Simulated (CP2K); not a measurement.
# PM3 run of C2H8BFN2 (SMILES CN(C)B(N)F)

Aim: the vertical ionisation energy of C2H8BFN2 at PM3, from 2 runs. 

The results are computed with CP2K 2026.2.

4 further runs of the same task are left out: 3 that didn't finish, 1 set aside as unsound or not needed.

## Step 1: The structure to begin with

C2H8BFN2 has 14 atoms, charge 0, and is taken as a singlet. As SMILES, `CN(C)B(N)F`. Geometry: a rough force-field guess. This is one conformer, not always the lowest.

Bond lengths: C1–N2 1.484 Å, N2–C3 1.450 Å, N2–B4 1.504 Å, B4–N5 1.555 Å, B4–F6 1.478 Å, C1–H7 1.121 Å, C1–H8 1.135 Å, C1–H9 1.047 Å, C3–H10 1.139 Å, C3–H11 1.136 Å, C3–H12 1.082 Å, N5–H13 1.011 Å, N5–H14 1.025 Å. Some angles: C1–N2–C3 108.8°, C1–N2–B4 115.8°, C3–N2–B4 107.9°, N2–B4–N5 122.7°, N2–B4–F6 120.3°, N5–B4–F6 116.5°, N2–C1–H7 107.1°, N2–C1–H8 107.9°, N2–C1–H9 110.7°, N2–C3–H10 110.7°.

## Step 2: Energy and forces at PM3

Input file job.inp:

```
&GLOBAL
  PROJECT job
  RUN_TYPE ENERGY_FORCE
  PRINT_LEVEL MEDIUM
&END GLOBAL

&FORCE_EVAL
  METHOD Quickstep
  &DFT
    CHARGE 0
    MULTIPLICITY 1
    &QS
      METHOD PM3
      EPS_DEFAULT 1.0E-10
      &SE
        &COULOMB
          CUTOFF [angstrom] 50
          RC_RANGE [angstrom] 0
        &END COULOMB
        &EXCHANGE
          CUTOFF [angstrom] 50
          RC_RANGE [angstrom] 0
        &END EXCHANGE
      &END SE
    &END QS
    &POISSON
      PERIODIC NONE
      POISSON_SOLVER ANALYTIC
    &END POISSON
    &SCF
      SCF_GUESS ATOMIC
      EPS_SCF 1.0E-06
      MAX_SCF 100
      ADDED_MOS 8
      &DIAGONALIZATION
        ALGORITHM STANDARD
      &END DIAGONALIZATION
      &MIXING
        METHOD DIRECT_P_MIXING
        ALPHA 0.4
      &END MIXING
    &END SCF
    &PRINT
      &MOMENTS
        PERIODIC F
        REFERENCE COM
        MAX_MOMENT 1
      &END MOMENTS
      &MO ON
        ENERGIES T
        OCCUPATION_NUMBERS T
        NDIGITS 6
        &EACH
          QS_SCF 0
        &END EACH
        ADD_LAST NUMERIC
      &END MO
      &HIRSHFELD OFF
      &END HIRSHFELD
    &END PRINT
  &END DFT
  &SUBSYS
    &CELL
      ABC [angstrom] 19.9 20 19.1
      PERIODIC NONE
    &END CELL
    &COORD
      C      9.377650     8.793400     9.672250
      N      9.856650    10.098500    10.190050
      C     11.139550    10.399500     9.585650
      B      8.946050    11.270900     9.950650
      N      8.463450    11.683200     8.530950
      F      8.319750    11.972800    11.090950
      H      8.357550     8.622500    10.103950
      H      9.283550     8.878200     8.544150
      H     10.004550     8.016900     9.987350
      H     11.570750    11.361400    10.016550
      H     11.888850     9.606700     9.903550
      H     11.140150    10.456500     8.505650
      H      9.275450    11.983100     8.009050
      H      8.011150    10.878800     8.084750
    &END COORD
  &END SUBSYS
  &PRINT
    &FORCES ON
    &END FORCES
  &END PRINT
&END FORCE_EVAL
```

Started as:

```bash
OMP_NUM_THREADS=1 cp2k.psmp -i job.inp -o job.out
```

The log of the run:

```text
CP2K| version string:                                       CP2K version 2026.2
 CP2K| Input file name                                                   job.inp

 GLOBAL| Basis set file name                                           BASIS_SET
 GLOBAL| Potential file name                                           POTENTIAL
 GLOBAL| Coordinate file name                                      __STD_INPUT__
 GLOBAL| Method name                                                        CP2K
 GLOBAL| Project name                                                        job
 GLOBAL| Run type                                                   ENERGY_FORCE
 GLOBAL| FFT library                                                       FFTW3
 GLOBAL| Diagonalization library                                       ScaLAPACK
 GLOBAL| Global print level                                               MEDIUM
 GLOBAL| Total number of message passing processes                             1
 GLOBAL| Number of threads for this process                                    1
 GLOBAL| CPU model name                                                  UNKNOWN

 CELL| Volume [angstrom^3]:                                          7601.800000
 CELL| Vector a [angstrom]:      19.900     0.000     0.000   |a| =    19.900000
 CELL| Vector b [angstrom]:       0.000    20.000     0.000   |b| =    20.000000
 CELL| Vector c [angstrom]:       0.000     0.000    19.100   |c| =    19.100000
 CELL| Angle (b,c), alpha [degree]:                                    90.000000
 CELL| Angle (a,c), beta  [degree]:                                    90.000000
 CELL| Angle (a,b), gamma [degree]:                                    90.000000
 CELL| Numerically orthorhombic:                                             YES
 CELL| Periodicity                                                          NONE

 GENERATE|  Preliminary Number of Bonds generated:                             0
 GENERATE|  Achieved consistency in connectivity generation.

                                   2008 - 2015

 SEMIEMPIRICAL|                             Coulomb Integral cutoff/taper values
 SEMIEMPIRICAL| Cutoff [a.u.]                                             94.486
 SEMIEMPIRICAL| Taper  [a.u.]                                             94.486
 SEMIEMPIRICAL| Range  [a.u.]                                              0.000

 SEMIEMPIRICAL|                            Exchange Integral cutoff/taper values
 SEMIEMPIRICAL| Cutoff [a.u.]                                             94.486
 SEMIEMPIRICAL| Taper  [a.u.]                                             94.486
 SEMIEMPIRICAL| Range  [a.u.]                                              0.000

 ATOMIC KIND INFORMATION

  1. Atomic kind: C                                     Number of atoms:       2

     Orbital Basis Set                                             Carbon_STO-6G

       Number of orbital shell sets:                                           2
       Number of orbital shells:                                               2
       Number of primitive Cartesian functions:                               12
       Number of Cartesian basis functions:                                    4
       Number of spherical basis functions:                                    4
       Norm type:                                                              2

     AE Potential information for                                         Carbon
       Gaussian exponent of the core charge distribution:               3.373250
       Electronic configuration (s p d ...):                       2   2   0   0

  2. Atomic kind: N                                     Number of atoms:       2

     Orbital Basis Set                                           Nitrogen_STO-6G

       Number of orbital shell sets:                                           2
       Number of orbital shells:                                               2
       Number of primitive Cartesian functions:                               12
       Number of Cartesian basis functions:                                    4
       Number of spherical basis functions:                                    4
       Norm type:                                                              2

     AE Potential information for                                       Nitrogen
       Gaussian exponent of the core charge distribution:               3.555556
       Electronic configuration (s p d ...):                       2   3   0   0

  3. Atomic kind: B                                     Number of atoms:       1

     Orbital Basis Set                                              Boron_STO-6G

       Number of orbital shell sets:                                           2
       Number of orbital shells:                                               2
       Number of primitive Cartesian functions:                               12
       Number of Cartesian basis functions:                                    4
       Number of spherical basis functions:                                    4
       Norm type:                                                              2

     AE Potential information for                                          Boron
       Gaussian exponent of the core charge distribution:               2.974420
       Electronic configuration (s p d ...):                       2   1   0   0

  4. Atomic kind: F                                     Number of atoms:       1

     Orbital Basis Set                                           Fluorine_STO-6G

       Number of orbital shell sets:                                           2
       Number of orbital shells:                                               2
       Number of primitive Cartesian functions:                               12
       Number of Cartesian basis functions:                                    4
       Number of spherical basis functions:                                    4
       Norm type:                                                              2

     AE Potential information for                                       Fluorine
       Gaussian exponent of the core charge distribution:               3.858025
       Electronic configuration (s p d ...):                       2   5   0   0

  5. Atomic kind: H                                     Number of atoms:       8

     Orbital Basis Set                                           Hydrogen_STO-6G

       Number of orbital shell sets:                                           1
       Number of orbital shells:                                               1
       Number of primitive Cartesian functions:                                6
       Number of Cartesian basis functions:                                    1
       Number of spherical basis functions:                                    1
       Norm type:                                                              2

     AE Potential information for                                       Hydrogen
       Gaussian exponent of the core charge distribution:              12.500000
       Electronic configuration (s p d ...):                       1   0   0   0

 MOLECULE KIND INFORMATION

 All atoms are their own molecule, skipping detailed information

 TOTAL NUMBERS AND MAXIMUM NUMBERS

  Total number of            - Atomic kinds:                                   5
                             - Atoms:                                         14
                             - Shell sets:                                    20
                             - Shells:                                        20
                             - Primitive Cartesian functions:                120
                             - Cartesian basis functions:                     32
                             - Spherical basis functions:                     32

  Maximum angular momentum of the orbital basis functions:                     1

 MODULE QUICKSTEP: ATOMIC COORDINATES IN ANGSTROM

   Atom Kind Element         X             Y             Z       Z(eff)     Mass
      1    1 C     6      9.377650      8.793400      9.672250   4.0000  12.0107
      2    2 N     7      9.856650     10.098500     10.190050   5.0000  14.0067
      3    1 C     6     11.139550     10.399500      9.585650   4.0000  12.0107
[... 10 lines of this table left out ...]
     14    5 H     1      8.011150     10.878800      8.084750   1.0000   1.0079

 SCF PARAMETERS         Density guess:                                    ATOMIC
                        --------------------------------------------------------
                        max_scf:                                             100
                        max_scf_history:                                       0
                        max_diis:                                              4
                        --------------------------------------------------------
                        eps_scf:                                        1.00E-06
                        eps_scf_history:                                0.00E+00
                        eps_diis:                                       1.00E-01
                        eps_eigval:                                     1.00E-05
                        --------------------------------------------------------
                        level_shift [a.u.]:                             0.000000
                        added MOs                                         8    0
                        --------------------------------------------------------
                        Mixing method:                           DIRECT_P_MIXING
                        --------------------------------------------------------
                        No outer SCF

 PW_GRID| Information for grid number                                          1
 PW_GRID| Cutoff [a.u.]                                                      1.0
 PW_GRID| spherical cutoff:                                                   NO
 PW_GRID|   Bounds   1             -9       8                Points:          18
 PW_GRID|   Bounds   2             -9       8                Points:          18
 PW_GRID|   Bounds   3             -9       8                Points:          18
 PW_GRID| Volume element (a.u.^3)   8.796         Volume (a.u.^3)     51299.4898
 PW_GRID| Grid span                                                    FULLSPACE

 POISSON| Solver                                                        ANALYTIC
 POISSON| Periodicity                                                       NONE

 Extrapolation method: initial_guess

 Number of electrons:                                                         36
 Number of occupied orbitals:                                                 18
 Number of molecular orbitals:                                                26

 Number of orbital functions:                                                 32
 Number of independent orbital functions:                                     32

 SCF WAVEFUNCTION OPTIMIZATION

  Step     Update method      Time    Convergence         Total energy    Change
  ------------------------------------------------------------------------------
     1 P_Mix/Diag. 0.40E+00    0.0     0.83709613       -35.0495536496 -3.50E+01
     2 P_Mix/Diag. 0.40E+00    0.0     0.50618062       -37.8334127886 -2.78E+00
     3 P_Mix/Diag. 0.40E+00    0.0     0.30532914       -39.8889516607 -2.06E+00
     4 P_Mix/Diag. 0.40E+00    0.0     0.18407412       -41.2694919009 -1.38E+00
     5 P_Mix/Diag. 0.40E+00    0.0     0.11097311       -42.1544775288 -8.85E-01
     6 P_Mix/Diag. 0.40E+00    0.0     0.06691878       -42.7075486338 -5.53E-01
     7 DIIS/Diag.  0.58E-02    0.0     0.08312182       -43.0481743877 -3.41E-01
     8 DIIS/Diag.  0.15E-02    0.0     0.00580287       -43.5758968134 -5.28E-01
     9 DIIS/Diag.  0.35E-02    0.0     0.00753925       -43.5758173053  7.95E-05
    10 DIIS/Diag.  0.26E-02    0.0     0.01009541       -43.5758599554 -4.27E-05
    11 DIIS/Diag.  0.64E-03    0.0     0.00257178       -43.5759173612 -5.74E-05
    12 DIIS/Diag.  0.71E-04    0.0     0.00036247       -43.5759284244 -1.11E-05
    13 DIIS/Diag.  0.15E-04    0.0     0.00004234       -43.5759285747 -1.50E-07
    14 DIIS/Diag.  0.37E-05    0.0     0.00000915       -43.5759285787 -4.06E-09
    15 DIIS/Diag.  0.12E-05    0.0     0.00000606       -43.5759285790 -2.32E-10
    16 DIIS/Diag.  0.47E-06    0.0     0.00000188       -43.5759285790 -4.43E-11
    17 DIIS/Diag.  0.26E-06    0.0     0.00000040       -43.5759285790 -2.83E-12

  *** SCF run converged in    17 steps ***

  Core-core repulsion energy [eV]:                           3061.05406976863060
  Core Hamiltonian energy [eV]:                             -1912.55032354542595
  Two-electron integral energy [eV]:                        -4668.53013138443748
  Electronic energy [eV]:                                   -4246.81538923764492

  Total energy [eV]:                                        -1185.76131946901410

  Atomic reference energy [eV]:                              1181.30073153812282
  Heat of formation [kcal/mol]:                              -102.86360948857494

 MO| EIGENVALUES AND OCCUPATION NUMBERS
 MO|
 MO|  Index      Eigenvalue [a.u.]        Eigenvalue [eV]             Occupation
 MO|      1              -1.331670             -36.236589               2.000000
 MO|      2              -1.026856             -27.942175               2.000000
 MO|      3              -1.011282             -27.518374               2.000000
[... 22 lines of this table left out ...]
 MO|     26               0.135777               3.694681               0.000000
 MO| Sum:                                                              36.000000
 MO| E(Fermi):           -0.356943 a.u.         -9.712910 eV
 MO| Band gap:            0.343264 a.u.          9.340682 eV

 POPULATION ANALYSIS

  # Atom   Element   Kind        Atomic population                    Net charge
       1      C         1                 4.053965                     -0.053965
       3      C         1                 4.094514                     -0.094514
       2      N         2                 5.267749                     -0.267749
[... 10 lines of this table left out ...]
      14      H         5                 0.950593                      0.049407
 # Total charge                          36.000000                     -0.000000

 SE_DIPOLE| Dipole type                                             non-periodic
 SE_DIPOLE| Moment [a.u.]          -0.74159996       0.77527775       1.05830123
 SE_DIPOLE| Moment [Debye]         -1.88495889       1.97055929       2.68993317
 SE_DIPOLE| Derivative [a.u.]       0.00000000       0.00000000       0.00000000

 ENERGY| Total FORCE_EVAL ( QS ) energy [hartree]            -43.575928578999125

 FORCES| Atomic forces [hartree/bohr]
 FORCES|   Atom     x               y               z               |f|
 FORCES|      1 -4.79328670E-02  3.85383850E-02 -1.64189758E-02   6.36580680E-02
 FORCES|      2  2.18477080E-03 -1.82927838E-02  6.08175141E-03   1.94006923E-02
 FORCES|      3  4.87065194E-02  1.08883328E-02  2.76035337E-02   5.70336383E-02
[... 11 lines of this table left out ...]
 FORCES| Sum     6.66133815E-16 -8.32667268E-17  8.32667268E-16
 FORCES| Total atomic force                                       1.06958047E-15

 MEMORY| Estimated peak process memory [MiB]                                 138

 -------------------------------------------------------------------------------
 ----                             MULTIGRID INFO                            ----
 -------------------------------------------------------------------------------
 total grid count     :          2970              cutoff [a.u.]            1.00

 -------------------------------------------------------------------------------
 -                                                                             -
 -                                T I M I N G                                  -
 -                                                                             -
 -------------------------------------------------------------------------------
 SUBROUTINE                       CALLS  ASD         SELF TIME        TOTAL TIME
                                MAXIMUM       AVERAGE  MAXIMUM  AVERAGE  MAXIMUM
 CP2K                                 1  1.0    0.008    0.008    0.068    0.068
 qs_forces                            1  2.0    0.000    0.000    0.052    0.052
 qs_energies                          1  3.0    0.000    0.000    0.047    0.047
 scf_env_do_scf                       1  4.0    0.000    0.000    0.045    0.045
 scf_env_do_scf_inner_loop           17  5.0    0.001    0.001    0.044    0.044
 qs_scf_new_mos                      17  6.0    0.000    0.000    0.030    0.030
 calculate_dm_sparse                 17  7.0    0.000    0.000    0.017    0.017
 cp_dbcsr_plus_fm_fm_t               17  8.0    0.000    0.000    0.017    0.017
 dbcsr_multiply_generic              17  9.0    0.001    0.001    0.013    0.013
 rebuild_ks_matrix                   18  6.8    0.000    0.000    0.012    0.012
 build_se_fock_matrix                18  7.8    0.000    0.000    0.012    0.012
 qs_ks_update_qs_env                 17  6.0    0.000    0.000    0.011    0.011
 build_fock_matrix_coulomb           18  8.8    0.004    0.004    0.008    0.008
 qs_init_subsys                       1  2.0    0.001    0.001    0.007    0.007
 make_m2s                            34 10.0    0.000    0.000    0.006    0.006
 -------------------------------------------------------------------------------

 -------------------------------------------------------------------------------
```

Wall time 0.48 s (1 thread of Arm Neoverse N1, shared host); peak memory 0.14 GiB.

(Continued in part 2 of 2.)
